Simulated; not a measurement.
**SiGe4Pt: a trial structure relaxed**

Aim: relax a trial structure of SiGe4Pt and see where it ends.

Method: DFT PBE, scalar-relativistic, plane waves, PAW.

## Step 1: Starting point

The structure is cubic, space group F-43m (No. 216). The conventional cell has a = 7.794 Å, b = 7.794 Å, c = 7.794 Å, α = 90.00°, β = 90.00°, γ = 90.00°. Si (site symmetry -43m) has 12 Ge at 3.23 Å and 4 Pt at 3.37 Å as nearest neighbours. Ge (site symmetry 3m) has 6 Ge at 2.76 Å and 3 Si at 3.23 Å and 3 Pt at 3.23 Å as nearest neighbours. Around Pt (site symmetry -43m) lie 12 Ge at 3.23 Å and 4 Si at 3.37 Å.

As a file:

```
Si Ge Pt
1.0
     0.00000    3.89692    3.89692
     3.89692    0.00000    3.89692
     3.89692    3.89692    0.00000
Si Ge Pt
1 4 1
Direct
  0.25000 0.25000 0.25000
  0.12500 0.62500 0.62500
  0.62500 0.62500 0.62500
  0.62500 0.12500 0.62500
  0.62500 0.62500 0.12500
  0.00000 0.00000 0.00000
```

A structure generator made this guess: species swapped into a database cell of ZrZnNi4 (F-43m, No. 216), with Pt on the Zr sites, Si on the Zn sites and Ge on the Ni sites. Its size is a rough estimate.

## Step 2: Probe: one point on a coarse mesh

Input file input.yaml:

```yaml
crystal:
  lattice:
    - [0.0, 3.89692218, 3.89692218]
    - [3.89692218, 0.0, 3.89692218]
    - [3.89692218, 3.89692218, 0.0]
  atoms:
    - { symbol: Si, position: [0.25, 0.25, 0.25] }
    - { symbol: Ge, position: [0.125, 0.625, 0.625] }
    - { symbol: Ge, position: [0.625, 0.625, 0.625] }
    - { symbol: Ge, position: [0.625, 0.125, 0.625] }
    - { symbol: Ge, position: [0.625, 0.625, 0.125] }
    - { symbol: Pt, position: [0.0, 0.0, 0.0] }
basis:
  ecutwfc: 420
kpoints:
  mp_grid: { grid: [4, 4, 4] }
hamiltonian:
  xc: pbe
scf:
  occupations: { method: gaussian, width: 0.1 }
  lower_state_search: "off"
output:
  forces: true
  stress: true
  eigenvalues: true
```

The run is started by

```sh
$ dft run input.yaml --threads 1 --pin off --max-ram 2560MiB --backend cpu --events-out ev --progress --plain --runs-dir out
```

What it wrote, shortened:

```text
Warning: RAYON_NUM_THREADS=1 ignored (pool sized by the plan → 1); use --threads N
[...]
Pseudopotentials: kind: paw
Pseudopotential: Si, paw, valence charge 4, recommended cutoff 420 eV (normal), Si.paw
Pseudopotential: Ge, paw, valence charge 14, recommended cutoff 420 eV (normal), Ge.paw
Pseudopotential: Pt, paw, valence charge 18, recommended cutoff 420 eV (normal), Pt.paw
Functional definition: PBE
[...]
Crystal: 6 atoms, lattice volume = 118.357 Å³
Basis set: ecut = 420 eV, 2277 PW (Γ), exchange–correlation on 80×80×80 points (8 copies of the dense FFT grid, shifted against one another)
Bands: 47, of which v1, the nominal top of the filled ones, is band 39 counted from 1 (38 counted from 0)
[...]
SCF converged after 7 iterations
Free energy (F): -30334.938750 eV
[...]
E sigma→0 (E₀):  -30334.920408 eV
Entropy (-TS):   -0.036685 eV (-6.114 meV/atom)
Fermi energy:    11.064706 eV
[...]
--- Forces (eV/Å), atoms counted from 1 ---
  atom   1  Si    -0.00000000     0.00000000    -0.00000000
  atom   2  Ge    -0.06401339     0.06401339     0.06401339
  atom   3  Ge    -0.06401339    -0.06401339    -0.06401339
  atom   4  Ge     0.06401339    -0.06401339     0.06401339
  atom   5  Ge     0.06401339     0.06401339    -0.06401339
  atom   6  Pt    -0.00000000     0.00000000     0.00000000
[...]
--- Stress (GPa, compression-positive) ---
       -2.791003       0.000000      -0.000000
        0.000000      -2.791003      -0.000000
       -0.000000      -0.000000      -2.791003
  P = ⅓ Tr σ = -2.7910 GPa (-27.910 kbar)
--- Band table (eV; the first three rows and the last of 8) ---
[...]
```

Run time: 1.9 s. Hardware: 1 thread of Intel Xeon 6975P-C (Granite Rapids), shared host; peak memory 0.38 GiB.

Read-out: pressure -2.8 GPa, largest force 0.11 eV/Å, gap on this mesh none (metal). The coarse relaxation is skipped.

(Part 1 of 3 ends here.)
